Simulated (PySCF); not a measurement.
# CH₇BGe: NMR shieldings, spin-spin couplings, relativistic core levels, part 2 of 2

PySCF 2.14.0. Atoms count from 0. Earlier steps stand in the parts before.

### 7 NMR shieldings: PBE0/pcJ-1 Ge:dyall-v2z, non-relativistic

The job: settings as JSON, then the geometry in Å.

```
{"job": {"kind": "hnmr", "xc": "PBE0", "basis": {"default": "pcJ-1", "Ge": "dyall-v2z"}, "rel": "nr"}, "charge": 0, "multiplicity": 1}
B      1.900048    -0.213726    -0.034192
Ge     0.049109     0.640541    -0.335273
C     -1.328964    -0.634418     0.261071
H      2.393640    -0.941184    -0.863846
H      2.501150    -0.051889     1.001974
H     -0.215850     0.970010    -1.821479
H     -0.137336     1.948823     0.465653
H     -1.207635    -0.864034     1.329192
H     -1.269576    -1.570261    -0.311985
H     -2.323675    -0.192112     0.108916
```

Method: PBE0/pcJ-1 Ge:dyall-v2z GIAO NMR shielding, non-relativistic, Gaussian nuclei, gas phase.

Output:

```text
non-relativistic SCF
coarse grid: 35080 points
cycle   1  E = -2143.7292011466  dE = -1.306e+01  |g| = 1.824e+00  |ddm| = 2.267e+00
cycle   2  E = -2143.6918189205  dE =  3.738e-02  |g| = 1.316e+00  |ddm| = 5.756e-01
cycle   3  E = -2143.7713326628  dE = -7.951e-02  |g| = 5.241e-01  |ddm| = 4.797e-01
cycle   4  E = -2143.7883265797  dE = -1.699e-02  |g| = 2.372e-02  |ddm| = 1.546e-01
cycle   5  E = -2143.7883769829  dE = -5.040e-05  |g| = 4.561e-03  |ddm| = 1.574e-02
cycle   6  E = -2143.7883831830  dE = -6.200e-06  |g| = 8.820e-04  |ddm| = 4.797e-03
final grid: 73064 points
cycle   7  E = -2143.7883484269  dE =  8.008e-08  |g| = 1.132e-03  |ddm| = 1.729e-03
cycle   8  E = -2143.7883482135  dE =  2.134e-07  |g| = 1.519e-03  |ddm| = 1.800e-03
cycle   9  E = -2143.7883487459  dE = -5.324e-07  |g| = 8.590e-05  |ddm| = 9.898e-04
cycle  10  E = -2143.7883487477  dE = -1.773e-09  |g| = 8.346e-06  |ddm| = 7.274e-05
converged SCF energy = -2143.7883487477
check of the scalar solution
cycle   1  E = -2143.7883487477  dE = -2.144e+03  |FDS-SDF| = 8.346e-06
cycle   2  E = -2143.7883487477  dE = -8.185e-12  |FDS-SDF| = 1.078e-05
converged, E = -2143.7883487477

Field gradients (au) and densities at the nuclei (bohr^-3)
atom        Vxx        Vyy        Vzz        centre      nuclear mean
  0 B     -0.2866    -0.3277     0.6143         70.764         70.763
  1 Ge     0.2086     0.2883    -0.4968      22239.738      22225.891
  2 C     -0.0138    -0.0172     0.0311        125.150        125.147
  3 H     -0.0804    -0.1156     0.1960          0.452          0.452
  4 H     -0.0803    -0.1157     0.1960          0.452          0.452
  5 H     -0.0678    -0.0693     0.1371          0.410          0.410
  6 H     -0.0677    -0.0693     0.1370          0.411          0.411
  7 H     -0.1442    -0.1474     0.2917          0.467          0.467
  8 H     -0.1444    -0.1477     0.2921          0.467          0.467
  9 H     -0.1443    -0.1474     0.2917          0.466          0.466

Core orbital energies (eV)
atom   shell        mean    spread
  1 Ge 1s       -10857.605   0.000
  1 Ge 2s        -1356.475   0.000
  1 Ge 3s         -170.230   0.000
  1 Ge 4s          -16.507   0.000
  1 Ge 2p        -1206.214   0.010
  1 Ge 3p         -120.019   0.033
  1 Ge 3d          -32.874   0.084

Shielding tensors (ppm)
atom      isotropic    diamagn.    paramagn.     s11        s22        s33       span
  0 B       -27.22      193.38     -220.59    -165.59     -57.25     141.19     306.78
  1 Ge     1584.83     2757.74    -1172.92    1564.15    1576.87    1613.46      49.31
  2 C       195.09      250.22      -55.13     191.70     193.32     200.25       8.55
  3 H        20.46       28.65       -8.19       7.22      26.65      27.50      20.28
  4 H        20.44       28.64       -8.19       7.27      26.64      27.43      20.16
  5 H        27.26       28.63       -1.37      21.59      22.29      37.90      16.31
  6 H        27.26       28.69       -1.44      21.68      22.17      37.92      16.24
  7 H        31.27       29.73        1.54      25.65      28.62      39.55      13.89
  8 H        31.25       29.66        1.59      25.62      28.56      39.57      13.95
  9 H        30.88       29.08        1.80      25.93      27.84      38.87      12.94
```

Run time: 21 s. Hardware: 1 thread of Arm Neoverse V2, shared host; peak memory 1 GiB.

### 8 Spin-spin couplings: PBE0/pcJ-1 Ge:dyall-v2z, non-relativistic

Settings changed since step 7:

```diff
@@ -1,2 +1,2 @@
-{"job": {"kind": "hnmr", "xc": "PBE0", "basis": {"default": "pcJ-1", "Ge": "dyall-v2z"}, "rel": "nr"}, "charge": 0, "multiplicity": 1}
+{"job": {"kind": "hj", "xc": "PBE0", "basis": {"default": "pcJ-1", "Ge": "dyall-v2z"}, "rel": "nr", "atoms": [1]}, "charge": 0, "multiplicity": 1}
 B      1.900048    -0.213726    -0.034192
```

Method: PBE0/pcJ-1 Ge:dyall-v2z indirect spin-spin coupling, non-relativistic, Gaussian nuclei, gas phase.

Output:

```text
non-relativistic SCF
coarse grid: 35080 points
cycle   1  E = -2143.7292011466  dE = -1.306e+01  |g| = 1.824e+00  |ddm| = 2.267e+00
cycle   2  E = -2143.6918189205  dE =  3.738e-02  |g| = 1.316e+00  |ddm| = 5.756e-01
cycle   3  E = -2143.7713326628  dE = -7.951e-02  |g| = 5.241e-01  |ddm| = 4.797e-01
cycle   4  E = -2143.7883265797  dE = -1.699e-02  |g| = 2.372e-02  |ddm| = 1.546e-01
cycle   5  E = -2143.7883769829  dE = -5.040e-05  |g| = 4.561e-03  |ddm| = 1.574e-02
cycle   6  E = -2143.7883831830  dE = -6.200e-06  |g| = 8.820e-04  |ddm| = 4.797e-03
final grid: 73064 points
cycle   7  E = -2143.7883484269  dE =  8.008e-08  |g| = 1.132e-03  |ddm| = 1.729e-03
cycle   8  E = -2143.7883482135  dE =  2.134e-07  |g| = 1.519e-03  |ddm| = 1.800e-03
cycle   9  E = -2143.7883487459  dE = -5.324e-07  |g| = 8.590e-05  |ddm| = 9.898e-04
cycle  10  E = -2143.7883487477  dE = -1.773e-09  |g| = 8.346e-06  |ddm| = 7.274e-05
converged SCF energy = -2143.7883487477
two-component SCF
cycle   1  E = -2143.7883487477  dE = -2.144e+03  |FDS-SDF| = 8.346e-06
cycle   2  E = -2143.7883487477  dE =  4.093e-12  |FDS-SDF| = 1.078e-05
converged, E = -2143.7883487477

Indirect spin-spin couplings
  i        j     bonds      J/Hz   K/1e19 T2/J   anisotropy/Hz
  1  73Ge   0  11B    1      -29.60      219.49       -22.5
  1  73Ge   2  13C    1      -13.23      125.16       -24.6
  1  73Ge   3   1H    2       -3.49        8.30         1.5
  1  73Ge   4   1H    2       -3.50        8.34         1.6
  1  73Ge   5   1H    1      -76.57      182.18       -14.6
  1  73Ge   6   1H    1      -76.70      182.51       -14.6
  1  73Ge   7   1H    2        2.05       -4.87        -2.5
  1  73Ge   8   1H    2        2.05       -4.87        -2.5
  1  73Ge   9   1H    2        3.45       -8.21        -2.3
```

Run time: 38 s. Hardware: 1 thread of Arm Neoverse V2, shared host; peak memory 0.82 GiB.

### 9 Shieldings side by side

| run | Ge1 | C2 | B0 | H6 | H5 | H9 | H8 | time |
| --- | --- | --- | --- | --- | --- | --- | --- | --- |
| step 3, PBE0/pcJ-1 Ge:dyall-v2z, spin–orbit | 1777.8 | 195.7 | -25.5 | 27.4 | 27.3 | 30.7 | 31.1 | 69 s |
| step 6, PBE0/pcJ-1 Ge:dyall-v2z, spin-free | 1586.2 | 193.3 | -26.9 | 27.1 | 27.1 | 30.8 | 31.2 | 24 s |
| step 7, PBE0/pcJ-1 Ge:dyall-v2z, non-relativistic | 1584.8 | 195.1 | -27.2 | 27.3 | 27.3 | 30.9 | 31.3 | 21 s |

### 10 Summary of results

What follows sums up all 2 parts.

```
                                                                     quantity                                    value
                                         rotational constants (main isotopes)                    12.00, 5.66, 4.30 GHz
energy from spin-orbit coupling (step 3, PBE0/pcJ-1 Ge:dyall-v2z, spin–orbit)                               -0.0430 Eh
                     shieldings (step 3, PBE0/pcJ-1 Ge:dyall-v2z, spin–orbit)       B0 -25.5, Ge1 1777.8, C2 195.7 ppm
                                        surface potential, least and greatest                       -0.20 V and 1.67 V
energy from spin-orbit coupling (step 4, PBE0/pcJ-1 Ge:dyall-v2z, spin–orbit)                               -0.0430 Eh
       largest reduced coupling (step 4, PBE0/pcJ-1 Ge:dyall-v2z, spin–orbit)  Ge1–B0: J = -31.6 Hz, K = 235·10¹⁹ T²/J
       Ge1 2p3/2 binding energy (step 5, PBE0/pcJ-1 Ge:dyall-v2z, spin–orbit)               1220.1 eV, 2p1/2 1251.8 eV
energy from spin-orbit coupling (step 5, PBE0/pcJ-1 Ge:dyall-v2z, spin–orbit)                               -0.0430 Eh
                      shieldings (step 6, PBE0/pcJ-1 Ge:dyall-v2z, spin-free)       B0 -26.9, Ge1 1586.2, C2 193.3 ppm
               shieldings (step 7, PBE0/pcJ-1 Ge:dyall-v2z, non-relativistic)       B0 -27.2, Ge1 1584.8, C2 195.1 ppm
 largest reduced coupling (step 8, PBE0/pcJ-1 Ge:dyall-v2z, non-relativistic)  Ge1–B0: J = -29.6 Hz, K = 219·10¹⁹ T²/J
```

Over 3 steps the energy fell by 0.192 eV; of the close pairs, B0–H4 changed most, 1.145 to 1.209 Å. No frequency check was run at this level, so the end point may be a saddle. In step 3, B0 has the widest tensor, 303 ppm. By nearest atom (PBE0/dyall-v2z+pcJ-1), the HOMO sits on B0 34 %; Ge1 23 % and the LUMO on B0 58 %; H3, H4 about 13 % each. Ge1 moves most between the runs, by 193 ppm; the labels say what changes from run to run.
